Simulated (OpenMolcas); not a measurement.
# B2F4 (diboron tetrafluoride) at 3 levels

We compute a comparison of 3 runs (MP2/cc-pVDZ, MP2/cc-pCVDZ, RI-MP2/cc-pVTZ) of B2F4 (diboron tetrafluoride). 

The results are computed with OpenMolcas 26.06.

**1. The structure to begin with**

The species is B2F4 (6 atoms), meant as a singlet with charge 0. As SMILES, `FB(F)B(F)F`. Geometry: relaxed at GFN2-xTB.

Bond lengths: F1–B2 1.316 Å, B2–F3 1.316 Å, B2–B4 1.718 Å, B4–F5 1.316 Å, B4–F6 1.316 Å. Angles: F1–B2–F3 112.3°, F1–B2–B4 123.8°, F3–B2–B4 123.8°, B2–B4–F5 123.8°, B2–B4–F6 123.8°, F5–B4–F6 112.3°.

**2. Energy and gradient at MP2/cc-pVDZ (run 1)**

Input file mol.xyz:

```xyz
6

F      0.772690    -0.727760     1.613350
B      0.286610    -0.709500     0.390460
F      0.292020    -1.901020    -0.167640
B     -0.286590     0.709540    -0.390440
F     -0.775350     0.727110    -1.612260
F     -0.289380     1.901640     0.166510
```

Input file job.inp:

```
&GATEWAY
BasLib
$CurrDir
Coord
mol.xyz
Basis
cc-pVDZ
Group
NoSym
&SEWARD
&SCF
PrOrbitals
1 1
&MBPT2
Frozen
6
Grdt
&ALASKA
```

The basis set cc-pVDZ is read from a file made from the Basis Set Exchange's data (not shown).

The run is started by

```bash
export MOLCAS_MEM=1860
pymolcas job.inp > job.log
```

The log of the run:

```text
--- Start Module: gateway ---
[...]
--- Stop Module: gateway /rc=_RC_ALL_IS_WELL_ ---
[...]
      Basis functions           84
[...]
       Convergence after  10 Iterations
[...]
::    Total SCF energy                               -447.3758593024
[...]
      Total spin, S                                     0.0000000000
[...]
      Total electronic charge=   46.000000
      Total            charge=   -0.000000
[...]
--- Start Module: mbpt2 ---
[...]
WARNING!
Default frozen orbitals as non valence orbitals is overwritten by user input.
Default values:   6
[...]
       Reference weight ( Cref**2 )         =        0.83444
::    Total MBPT2 energy                             -448.2702463798
[...]
      Dipole Moment (debye):
      Origin of the operator (angstrom)=   -0.0000   -0.0000   -0.0000
                   X=  2.3262E-05               Y=  4.8043E-05               Z= -6.3617E-05           Total=  8.3045E-05
      Quadrupole Moment (debye*angstrom):
[...]
      Total MBPT2 calculations                           4.14      4.92
--- Stop Module: mbpt2 /rc=_RC_ALL_IS_WELL_ ---
[...]
--- Start Module: alaska ---
[...]
 *              Molecular gradients               *
 **************************************************
  Irreducible representation: a
 ------------------------------------------------------------------------------------------
                              X                       Y                       Z
 ------------------------------------------------------------------------------------------
  F1               -6.04423323054881E-03   -1.26509353179438E-02   -2.16069452588350E-02
  B2                9.03961139946285E-04   -3.14536733102799E-03    1.62198096704036E-03
  F3                5.25213888620457E-03    1.52362589910950E-02    2.03898428083962E-02
  B4               -9.07236486128116E-04    3.12708480212920E-03   -1.64536091002754E-03
  F5                6.10669568817634E-03    1.26550254099675E-02    2.15876419799095E-02
  F6               -5.31132599768369E-03   -1.52220665542231E-02   -2.03471595865912E-02
 ------------------------------------------------------------------------------------------
--- Stop Module: alaska /rc=_RC_ALL_IS_WELL_ ---
[...]
```

Run time: 13 s. Hardware: 1 thread of Arm Neoverse V1, shared host; peak memory 0.46 GiB.

**3. Energy and gradient at MP2/cc-pCVDZ (run 2)**

mol.xyz is that of step 2.

Input file job.input:

```
>>> EXPORT MOLCAS_PRINT=2
&GATEWAY
BasLib=$CurrDir
Coord=mol.xyz
Basis=cc-pCVDZ
Group=NoSym
&SEWARD
&SCF
PrOrbitals=1 1
&MBPT2
Frozen=6
Grdt
&ALASKA
```

The basis set cc-pCVDZ is read from a file made from the Basis Set Exchange's data (not shown).

The run is started by

```bash
export MOLCAS_MEM=1860
pymolcas job.input > job.log
```

The log of the run:

```text
--- Start Module: gateway ---
[...]
--- Stop Module: gateway /rc=_RC_ALL_IS_WELL_ ---
[...]
      Basis functions          108
[...]
       Convergence after  10 Iterations
[...]
::    Total SCF energy                               -447.3771931157
[...]
      Total spin, S                                     0.0000000000
[...]
      Total electronic charge=   46.000000
      Total            charge=   -0.000000
[...]
--- Start Module: mbpt2 ---
[...]
WARNING!
Default frozen orbitals as non valence orbitals is overwritten by user input.
Default values:   6
[...]
       Reference weight ( Cref**2 )         =        0.83328
::    Total MBPT2 energy                             -448.2888512050
[...]
      Dipole Moment (debye):
      Origin of the operator (angstrom)=   -0.0000   -0.0000   -0.0000
                   X=  2.2953E-05               Y=  4.7374E-05               Z= -6.4485E-05           Total=  8.3243E-05
      Quadrupole Moment (debye*angstrom):
[...]
      Total MBPT2 calculations                          12.34     14.54
--- Stop Module: mbpt2 /rc=_RC_ALL_IS_WELL_ ---
[...]
--- Start Module: alaska ---
[...]
 *              Molecular gradients               *
 **************************************************
  Irreducible representation: a
 ------------------------------------------------------------------------------------------
                              X                       Y                       Z
 ------------------------------------------------------------------------------------------
  F1               -5.76744052864964E-03   -1.27197888043833E-02   -2.09384172097522E-02
  B2                9.36541142710023E-04   -3.22830578255795E-03    1.66969066227018E-03
  F3                5.27914542894686E-03    1.45551390526713E-02    2.01315158707338E-02
  B4               -9.39736309846229E-04    3.21027535702267E-03   -1.69281244780528E-03
  F5                5.82841255851552E-03    1.27235377700521E-02    2.09195510855942E-02
  F6               -5.33692229162208E-03   -1.45408575927561E-02   -2.00895279610283E-02
 ------------------------------------------------------------------------------------------
--- Stop Module: alaska /rc=_RC_ALL_IS_WELL_ ---
[...]
```

Wall time 29 s (1 thread of Arm Neoverse V1, shared host); peak memory 0.63 GiB.

**4. Energy and gradient at RI-MP2/cc-pVTZ (RICD fitting) (run 3)**

mol.xyz is that of step 3.

Input file job.input:

```
>>> EXPORT MOLCAS_PRINT=2

&GATEWAY
  BasLib=$CurrDir
  Coord=mol.xyz
  Basis=cc-pVTZ
  Group=NoSym
  RICD

&SEWARD

&SCF
  PrOrbitals=1 1

&MBPT2
  Frozen=6
  Grdt

&ALASKA
```

The basis set cc-pVTZ is read from a file made from the Basis Set Exchange's data (not shown).

The run is started by

```bash
export MOLCAS_MEM=1860
pymolcas job.input > job.log
```

The log of the run:

```text
--- Start Module: gateway ---
[...]
--- Stop Module: gateway /rc=_RC_ALL_IS_WELL_ ---
[...]
      Basis functions          180
[...]
       Convergence after  11 Iterations
[...]
::    Total SCF energy                               -447.5427645059
[...]
      Total spin, S                                     0.0000000000
[...]
      Total electronic charge=   46.000000
      Total            charge=   -0.000000
[...]
--- Start Module: mbpt2 ---
[...]
WARNING!
Default frozen orbitals as non valence orbitals is overwritten by user input.
Default values:   6
[...]
       Reference weight ( Cref**2 )         =        0.81314
::    Total MBPT2 energy                             -448.7193017865
[...]
      Dipole Moment (debye):
      Origin of the operator (angstrom)=   -0.0000   -0.0000   -0.0000
                   X=  2.4371E-05               Y=  4.6952E-05               Z= -6.8320E-05           Total=  8.6406E-05
      Quadrupole Moment (debye*angstrom):
[...]
--- Stop Module: mbpt2 /rc=_RC_ALL_IS_WELL_ ---
[...]
--- Start Module: alaska ---
[...]
 *              Molecular gradients               *
 **************************************************
  Irreducible representation: a
 ------------------------------------------------------------------------------------------
                              X                       Y                       Z
 ------------------------------------------------------------------------------------------
  F1               -3.36792502716676E-04   -1.24218066366397E-02   -7.02075239035693E-03
  B2               -5.30840495411189E-03    1.22412947971924E-02   -6.82789137775508E-03
  F3                5.12557518923284E-03    1.21651501142495E-03    1.33715865002433E-02
  B4                5.30561262418550E-03   -1.22579456552314E-02    6.80552381764699E-03
  F5                3.71469012136139E-04    1.24207617088692E-02    7.01170913991334E-03
  F6               -5.15745936878520E-03   -1.19881922555365E-03   -1.33401756897173E-02
 ------------------------------------------------------------------------------------------
--- Stop Module: alaska /rc=_RC_ALL_IS_WELL_ ---
[...]
```

Run time: 2.5 min. Hardware: 1 thread of Arm Neoverse V1, shared host; peak memory 0.71 GiB.

**5. All runs side by side**

| run | level | integral approximation | energy (Eh) | dipole moment (D) of the reference | HOMO energy (eV) | LUMO energy (eV) | wall time |
| --- | --- | --- | --- | --- | --- | --- | --- |
| 1 | MP2/cc-pVDZ | none | -448.270246 | 0.00 | -14.61 | 1.33 | 13 s |
| 2 | MP2/cc-pCVDZ | none | -448.288851 | 0.00 | -14.63 | 1.32 | 29 s |
| 3 | RI-MP2/cc-pVTZ (RICD fitting) | RICD | -448.719302 | 0.00 | -14.68 | 1.15 | 2.5 min |

**6. What came out**

| quantity | value |
| --- | --- |
| run 3: total energy | -448.71930 Eh |
| run 3: dipole moment (mean-field density) | 0.00 D |
| run 3: HOMO energy (Hartree–Fock orbitals) | -14.68 eV |
| run 3: LUMO energy (Hartree–Fock orbitals) | 1.15 eV |
| run 3: HOMO–LUMO gap (Hartree–Fock orbitals) | 15.83 eV |
| run 3: correlation energy (6 core orbitals frozen) | -1176.5 mEh |
| run 3: largest force on an atom | 0.771 eV/Å |

All runs together took 3.2 min, the longest 2.5 min.
